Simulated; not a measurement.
**AlClH7NO: two geometries relaxed**

Aim: relax the geometries before and after the reaction (exchange6), and see whether they are two minima and how far apart in energy. Meant to form: Al1–O6, H5–N8, H7–Cl2; to break: Al1–Cl2, H5–O6, H7–N8. The start is a guess near the saddle point, from which both ends are pulled out.

Method: RKS B3LYP-D4/def2-SVP.

## 1. The system as given

Bond lengths: Al1–Cl2 2.600 Å, Al1–H3 1.535 Å, Al1–H4 1.534 Å, Al1–O6 2.177 Å, O6–H9 0.953 Å, N8–H10 1.006 Å, N8–H11 1.006 Å. Angles: Cl2–Al1–H3 108.6°, Cl2–Al1–H4 109.7°, Cl2–Al1–O6 92.0°, H3–Al1–H4 122.6°, H3–Al1–O6 111.5°, H4–Al1–O6 108.1°, Al1–O6–H9 133.4°, H10–N8–H11 112.2°.

Coordinates:

```xyz
11

Al   -1.3622   -0.6013   -1.3492
Cl    1.1534   -0.2359   -1.8973
H    -1.7044   -2.0802   -1.5779
H    -2.1936    0.5421   -1.9449
H     0.1367    0.2351    1.0363
O    -1.0421   -0.1754    0.7612
H     1.5468    0.2912   -0.2698
N     1.4190    0.6156    1.0156
H    -1.5878   -0.2647    1.5378
H     1.5748    1.6041    1.1208
H     2.0594    0.0694    1.5674
```

## 2. Pulling towards end A

Springs on the bonds that form and break draw the guess towards this end; the thresholds are loose.

Contents of input.yaml:

```yaml
crystal:
  periodic: [false, false, false]
  atoms:
    - { symbol: Al, position_ang: [-1.3622, -0.6013, -1.3492] }
    - { symbol: Cl, position_ang: [1.1534, -0.2359, -1.8973] }
    - { symbol: H, position_ang: [-1.7044, -2.0802, -1.5779] }
    - { symbol: H, position_ang: [-2.1936, 0.5421, -1.9449] }
    - { symbol: H, position_ang: [0.1367, 0.2351, 1.0363] }
    - { symbol: O, position_ang: [-1.0421, -0.1754, 0.7612] }
    - { symbol: H, position_ang: [1.5468, 0.2912, -0.2698] }
    - { symbol: "N", position_ang: [1.419, 0.6156, 1.0156] }
    - { symbol: H, position_ang: [-1.5878, -0.2647, 1.5378] }
    - { symbol: H, position_ang: [1.5748, 1.6041, 1.1208] }
    - { symbol: H, position_ang: [2.0594, 0.0694, 1.5674] }
basis:
  gaussian: { orbitals: def2-SVP }
hamiltonian:
  xc: b3lyp
  dispersion: d4
relax:
  f_tol: 0.15
  max_steps: 25
  restrain:
    - { distance: [0, 5], at: 3.17, k: 30.0 }
    - { distance: [4, 7], at: 2.32, k: 30.0 }
    - { distance: [6, 1], at: 2.63, k: 30.0 }
    - { distance: [0, 1], at: 2.23, k: 30.0 }
    - { distance: [4, 5], at: 0.97, k: 30.0 }
    - { distance: [6, 7], at: 1.02, k: 30.0 }
output:
  orbitals: {}
```

Run with:

```bash
$ dft run input.yaml --threads 2 --pin off --max-ram 3072MiB --backend cpu --events-out ev --progress --plain --runs-dir out
```

The log of the run (excerpt; [...] marks lines left out):

```text
Warning: RAYON_NUM_THREADS=2 ignored (pool sized by the plan → 2); use --threads N
[...]
Functional definition: B3LYP
[...]
1028 factors; integrals over basis functions are off by at most 4.7e-4 eV
[...]
mean field -22764.52133830 eV, -836.5807288357 hartree, gradient 6.2e-5 eV, S^2 0.000000; 0 other end points of the search recorded, 0 dependent functions left out
[...]
reference -22764.52161837 eV, -836.5807391283 hartree; 26, 26 occupied and 73, 73 virtual orbitals, 1028 factors
relax step   1: F+E_penalty+E_count = -22764.81758156 eV  Δ(F+E_penalty+E_count) = +0.000e0 eV  max|allowed force component| = 3.597e0 eV/Å  E_restraint = 45.69131062 eV  max|allowed force component, restraints' pulls added| = 3.648e1 eV/Å  Δτ_max = 0.0000 Å  (26 SCF iters, accepted)
[...]
relax step   3: F+E_penalty+E_count = -22764.60381214 eV  Δ(F+E_penalty+E_count) = +5.605e-1 eV  max|allowed force component| = 5.958e0 eV/Å  E_restraint = 5.65048918 eV  max|allowed force component, restraints' pulls added| = 1.093e1 eV/Å  Δτ_max = 0.1925 Å  (28 SCF iters, accepted)
[...]
relax step   5: F+E_penalty+E_count = -22764.79722923 eV  Δ(F+E_penalty+E_count) = -2.047e-1 eV  max|allowed force component| = 9.035e-1 eV/Å  E_restraint = 0.03322015 eV  max|allowed force component, restraints' pulls added| = 8.376e-1 eV/Å  Δτ_max = 0.1918 Å  (28 SCF iters, accepted)
[...]
  distance Al 0 - O 5 = 3.1516 Å
  distance H 4 - N 7 = 2.3155 Å
  distance H 6 - Cl 1 = 2.6294 Å
  distance Al 0 - Cl 1 = 2.2020 Å
  distance H 4 - O 5 = 0.9717 Å
  distance H 6 - N 7 = 1.0201 Å
1028 factors; integrals over basis functions are off by at most 1.0e-3 eV
mean field -22764.72780526 eV, -836.5883163566 hartree, gradient 7.5e-6 eV, S^2 0.000000; 1 other end points of the search recorded, 0 dependent functions left out
[...]
reference -22764.72809419 eV, -836.5883269744 hartree; 26, 26 occupied and 73, 73 virtual orbitals, 1028 factors
Total energy: -22764.96542716 eV, -836.5970488003 hartree
Atom 0 at    -1.422811    -0.673462    -1.938256 Å, force     0.879215     0.233138     0.471820 eV/Å
Atom 1 at     0.759077    -0.437492    -2.118030 Å, force    -0.828340    -0.091216     0.070302 eV/Å
Atom 2 at    -1.916399    -2.107172    -1.513542 Å, force    -0.002619     0.004582    -0.007994 eV/Å
Atom 3 at    -2.306660     0.529834    -2.429586 Å, force     0.005971    -0.006849    -0.005031 eV/Å
Atom 4 at    -0.146598     0.240681     1.101847 Å, force     0.164632     0.064494    -0.002433 eV/Å
Atom 5 at    -1.112797     0.138312     1.091224 Å, force    -0.108172    -0.196360    -0.491151 eV/Å
Atom 6 at     1.799970     0.475139     0.117427 Å, force     0.009708     0.007475    -0.009673 eV/Å
Atom 7 at     2.097309     0.808215     1.034624 Å, force    -0.145055    -0.044462     0.018626 eV/Å
Atom 8 at    -1.270603    -0.653880     1.625350 Å, force     0.000738     0.029589    -0.031054 eV/Å
Atom 9 at     1.535727     1.613846     1.306016 Å, force     0.010054    -0.023882    -0.004502 eV/Å
Atom 10 at     1.983785     0.065980     1.722927 Å, force     0.013869     0.023491    -0.008909 eV/Å
Dipole moment:    -0.306040    -0.271212     0.377677 e Å
```

It took 14 s on 2 threads of Intel Xeon 6975P-C (Granite Rapids), shared host; peak memory 0.22 GiB.

The steps of the relaxation:

```tsv
step	energy from step 1 (eV)	largest force component (eV/Å)
1	0.0000	3.5973
2	-0.3468	4.2709
3	0.2138	5.9580
4	0.2251	4.1748
5	0.0204	0.9035
6	-0.1055	0.8692
7	-0.1364	0.8446
8	-0.1472	0.8789
9x	-0.1041	1.2453
10	-0.1476	0.8792
```

Step 1 is the start. 1 step was tried and not accepted (marked x). Energies and forces in the table leave out the springs, which the log lists apart; the run stops on the force with the springs' pull added.

After: Bond lengths: Al1–Cl2 2.202 Å, Al1–H3 1.575 Å, Al1–H4 1.572 Å, H5–O6 0.972 Å, H7–N8 1.020 Å, O6–H9 0.968 Å, N8–H10 1.019 Å, N8–H11 1.019 Å. Angles: Cl2–Al1–H3 115.5°, Cl2–Al1–H4 116.7°, H3–Al1–H4 127.2°, H5–O6–H9 104.0°, H7–N8–H10 109.7°, H7–N8–H11 109.7°, H10–N8–H11 109.6°.

Pairs that crossed the distance rule for bonds on the way: came closer H5–O6, H7–N8; moved apart Al1–O6.

## 3. Relaxing end A

It starts where the restrained run ended.

Contents of input.yaml:

```yaml
crystal:
  periodic: [false, false, false]
  atoms:
    - { symbol: Al, position_ang: [-1.422811, -0.673462, -1.938256] }
    - { symbol: Cl, position_ang: [0.759077, -0.437492, -2.11803] }
    - { symbol: H, position_ang: [-1.916399, -2.107172, -1.513542] }
    - { symbol: H, position_ang: [-2.30666, 0.529834, -2.429586] }
    - { symbol: H, position_ang: [-0.146598, 0.240681, 1.101847] }
    - { symbol: O, position_ang: [-1.112797, 0.138312, 1.091224] }
    - { symbol: H, position_ang: [1.79997, 0.475139, 0.117427] }
    - { symbol: "N", position_ang: [2.097309, 0.808215, 1.034624] }
    - { symbol: H, position_ang: [-1.270603, -0.65388, 1.62535] }
    - { symbol: H, position_ang: [1.535727, 1.613846, 1.306016] }
    - { symbol: H, position_ang: [1.983785, 0.06598, 1.722927] }
basis:
  gaussian: { orbitals: def2-SVP }
hamiltonian:
  xc: b3lyp
  dispersion: d4
relax:
  f_tol: 0.03
  max_steps: 50
```

Run with:

```bash
$ dft run input.yaml --threads 2 --pin off --max-ram 3072MiB --backend cpu --events-out ev --progress --plain --runs-dir out
```

The log of the run (excerpt; [...] marks lines left out):

```text
Warning: RAYON_NUM_THREADS=2 ignored (pool sized by the plan → 2); use --threads N
[...]
[... 1 set-up line as earlier in the session ...]
[...]
1031 factors; integrals over basis functions are off by at most 6.1e-4 eV
[...]
mean field -22764.72779646 eV, -836.5883160333 hartree, gradient 5.7e-5 eV, S^2 0.000000; 0 other end points of the search recorded, 0 dependent functions left out
[...]
reference -22764.72808864 eV, -836.5883267706 hartree; 26, 26 occupied and 73, 73 virtual orbitals, 1031 factors
relax step   1: F+E_penalty+E_count = -22764.96512942 eV  Δ(F+E_penalty+E_count) = +0.000e0 eV  max|allowed force component| = 8.792e-1 eV/Å  Δτ_max = 0.0000 Å  (25 SCF iters, accepted)
[...]
relax step   4: F+E_penalty+E_count = -22765.70357687 eV  Δ(F+E_penalty+E_count) = -3.184e-1 eV  max|allowed force component| = 9.014e-1 eV/Å  Δτ_max = 0.1937 Å  (28 SCF iters, accepted)
[...]
relax step   7: F+E_penalty+E_count = -22765.92091650 eV  Δ(F+E_penalty+E_count) = -5.673e-2 eV  max|allowed force component| = 4.707e-1 eV/Å  Δτ_max = 0.0975 Å  (28 SCF iters, accepted)
[...]
relax step  10: F+E_penalty+E_count = -22766.21325134 eV  Δ(F+E_penalty+E_count) = -2.354e-1 eV  max|allowed force component| = 1.942e0 eV/Å  Δτ_max = 0.1946 Å  (29 SCF iters, accepted)
[...]
relax step  13: F+E_penalty+E_count = -22766.43210974 eV  Δ(F+E_penalty+E_count) = +1.184e-1 eV  max|allowed force component| = 1.407e0 eV/Å  Δτ_max = 0.1736 Å  (27 SCF iters, rejected (line search))
[...]
relax step  14: F+E_penalty+E_count = -22766.59136628 eV  Δ(F+E_penalty+E_count) = -4.087e-2 eV  max|allowed force component| = 2.010e-1 eV/Å  Δτ_max = 0.0867 Å  (28 SCF iters, accepted)
[...]
relax step  15: F+E_penalty+E_count = -22766.59621908 eV  Δ(F+E_penalty+E_count) = -4.853e-3 eV  max|allowed force component| = 2.821e-1 eV/Å  Δτ_max = 0.0800 Å  (28 SCF iters, accepted)
[...]
1031 factors; integrals over basis functions are off by at most 8.2e-4 eV
```

## 4. The output, continued: end point A relaxed

The log, continued (excerpt; [...] marks lines left out):

```text
mean field -22766.29253611 eV, -836.6458191549 hartree, gradient 1.0e-5 eV, S^2 0.000000; 0 other end points of the search recorded, 0 dependent functions left out
[...]
reference -22766.29280955 eV, -836.6458292033 hartree; 26, 26 occupied and 73, 73 virtual orbitals, 1031 factors
relax step  16: F+E_penalty+E_count = -22766.59922683 eV  Δ(F+E_penalty+E_count) = -3.008e-3 eV  max|allowed force component| = 8.926e-2 eV/Å  Δτ_max = 0.0124 Å  (29 SCF iters, accepted)
[...]
relax step  18: F+E_penalty+E_count = -22766.60119325 eV  Δ(F+E_penalty+E_count) = -1.114e-3 eV  max|allowed force component| = 5.192e-2 eV/Å  Δτ_max = 0.0382 Å  (29 SCF iters, accepted)
[...]
relax step  20: F+E_penalty+E_count = -22766.60322147 eV  Δ(F+E_penalty+E_count) = -6.590e-4 eV  max|allowed force component| = 7.619e-2 eV/Å  Δτ_max = 0.0901 Å  (28 SCF iters, accepted)
[...]
Atom 1 at     0.864733    -0.758681    -1.911672 Å, force    -0.003210    -0.003079     0.006046 eV/Å
Atom 2 at    -2.076751    -1.831936    -1.328025 Å, force     0.007705     0.013588     0.003702 eV/Å
Atom 3 at    -1.808192     0.904726    -1.807754 Å, force     0.001087    -0.017092     0.012210 eV/Å
Atom 4 at    -0.063723     0.157914     0.891764 Å, force     0.009827    -0.000848     0.009291 eV/Å
Atom 5 at    -0.990177    -0.256839     0.602406 Å, force    -0.018049    -0.009414    -0.014876 eV/Å
Atom 6 at     1.705556     0.429617     0.055445 Å, force    -0.006428     0.004279     0.008732 eV/Å
Atom 7 at     1.361776     0.738095     0.974782 Å, force     0.027661     0.010620     0.006370 eV/Å
Atom 8 at    -1.174636    -1.044533     1.133013 Å, force     0.011968     0.012814    -0.003115 eV/Å
Atom 9 at     1.410136     1.759077     0.997398 Å, force    -0.006479    -0.029302    -0.001559 eV/Å
Atom 10 at     2.004603     0.384793     1.686301 Å, force    -0.021749     0.009250    -0.017235 eV/Å
Dipole moment:     0.579561     0.275242     1.244913 e Å
```

It took 35 s on 2 threads of Intel Xeon 6975P-C (Granite Rapids), shared host; peak memory 0.21 GiB.

Step by step:

```tsv
step	energy from step 1 (eV)	largest force component (eV/Å)
1	0.0000	0.8792
2	-0.1701	0.7514
3	-0.4201	1.0214
4	-0.7384	0.9014
5x	-0.7302	2.5851
6	-0.8991	0.4510
7	-0.9558	0.4707
8	-0.9805	0.6329
9	-1.0128	1.8081
10	-1.2481	1.9417
11	-1.5417	1.5988
12	-1.5854	0.5965
13x	-1.4670	1.4068
14	-1.6262	0.2010
15	-1.6311	0.2821
16	-1.6341	0.0893
17	-1.6350	0.0588
18	-1.6361	0.0519
19	-1.6374	0.0886
20	-1.6381	0.0762
21	-1.6391	0.0930
22	-1.6402	0.0407
23	-1.6408	0.0269
24	-1.6411	0.0299
25	-1.6412	0.0293
```

Step 1 is the start. 2 steps were tried and not accepted (marked x).

After: Bond lengths: Al1–Cl2 2.205 Å, Al1–H3 1.592 Å, Al1–H4 1.587 Å, Al1–O6 1.925 Å, H5–O6 1.055 Å, H7–N8 1.029 Å, O6–H9 0.967 Å, N8–H10 1.022 Å, N8–H11 1.022 Å. Angles: Cl2–Al1–H3 113.1°, Cl2–Al1–H4 111.3°, Cl2–Al1–O6 99.8°, H3–Al1–H4 122.8°, H3–Al1–O6 100.8°, H4–Al1–O6 105.2°, Al1–O6–H5 115.3°, Al1–O6–H9 114.9°, H5–O6–H9 109.7°, H7–N8–H10 107.7°, H7–N8–H11 108.0°, H10–N8–H11 107.5°.

Pairs that crossed the distance rule for bonds on the way: came closer Al1–O6.

## 5. A restrained relaxation towards end B

Springs on the bonds that form and break draw the guess towards this end; the thresholds are loose.

Contents of input.yaml:

```yaml
crystal:
  periodic: [false, false, false]
  atoms:
    - { symbol: Al, position_ang: [-1.3622, -0.6013, -1.3492] }
    - { symbol: Cl, position_ang: [1.1534, -0.2359, -1.8973] }
    - { symbol: H, position_ang: [-1.7044, -2.0802, -1.5779] }
    - { symbol: H, position_ang: [-2.1936, 0.5421, -1.9449] }
    - { symbol: H, position_ang: [0.1367, 0.2351, 1.0363] }
    - { symbol: O, position_ang: [-1.0421, -0.1754, 0.7612] }
    - { symbol: H, position_ang: [1.5468, 0.2912, -0.2698] }
    - { symbol: "N", position_ang: [1.419, 0.6156, 1.0156] }
    - { symbol: H, position_ang: [-1.5878, -0.2647, 1.5378] }
    - { symbol: H, position_ang: [1.5748, 1.6041, 1.1208] }
    - { symbol: H, position_ang: [2.0594, 0.0694, 1.5674] }
basis:
  gaussian: { orbitals: def2-SVP }
hamiltonian:
  xc: b3lyp
  dispersion: d4
relax:
  f_tol: 0.15
  max_steps: 25
  restrain:
    - { distance: [0, 5], at: 1.87, k: 30.0 }
    - { distance: [4, 7], at: 1.02, k: 30.0 }
    - { distance: [6, 1], at: 1.33, k: 30.0 }
    - { distance: [0, 1], at: 3.53, k: 30.0 }
    - { distance: [4, 5], at: 2.27, k: 30.0 }
    - { distance: [6, 7], at: 2.32, k: 30.0 }
```

Run with:

```bash
$ dft run input.yaml --threads 2 --pin off --max-ram 3072MiB --backend cpu --events-out ev --progress --plain --runs-dir out
```

The log of the run (excerpt; [...] marks lines left out):

```text
Warning: RAYON_NUM_THREADS=2 ignored (pool sized by the plan → 2); use --threads N
[...]
[... 1 set-up line as earlier in the session ...]
[...]
1028 factors; integrals over basis functions are off by at most 4.7e-4 eV
[...]
mean field -22764.52133830 eV, -836.5807288357 hartree, gradient 6.2e-5 eV, S^2 0.000000; 0 other end points of the search recorded, 0 dependent functions left out
[...]
reference -22764.52161837 eV, -836.5807391283 hartree; 26, 26 occupied and 73, 73 virtual orbitals, 1028 factors
relax step   1: F+E_penalty+E_count = -22764.81758156 eV  Δ(F+E_penalty+E_count) = +0.000e0 eV  max|allowed force component| = 3.597e0 eV/Å  E_restraint = 48.00249243 eV  max|allowed force component, restraints' pulls added| = 3.745e1 eV/Å  Δτ_max = 0.0000 Å  (26 SCF iters, accepted)
[...]
relax step  10: F+E_penalty+E_count = -22764.78729944 eV  Δ(F+E_penalty+E_count) = -1.406e-2 eV  max|allowed force component| = 1.530e0 eV/Å  E_restraint = 0.05100197 eV  max|allowed force component, restraints' pulls added| = 9.727e-2 eV/Å  Δτ_max = 0.2000 Å  (28 SCF iters, accepted)
[...]
relax step  13: F+E_penalty+E_count = -22764.77993356 eV  Δ(F+E_penalty+E_count) = +1.155e-2 eV  max|allowed force component| = 1.590e0 eV/Å  E_restraint = 0.04323221 eV  max|allowed force component, restraints' pulls added| = 2.954e-1 eV/Å  Δτ_max = 0.0953 Å  (28 SCF iters, rejected (line search))
[...]
relax step  14: F+E_penalty+E_count = -22764.79583351 eV  Δ(F+E_penalty+E_count) = -4.351e-3 eV  max|allowed force component| = 1.612e0 eV/Å  E_restraint = 0.05117360 eV  max|allowed force component, restraints' pulls added| = 1.025e-1 eV/Å  Δτ_max = 0.0473 Å  (27 SCF iters, accepted)
  distance Al 0 - O 5 = 1.8157 Å
  distance H 4 - N 7 = 1.0215 Å
  distance H 6 - Cl 1 = 1.3213 Å
  distance Al 0 - Cl 1 = 3.5214 Å
  distance H 4 - O 5 = 2.2648 Å
  distance H 6 - N 7 = 2.3031 Å
```

[end of part 1 of 2]
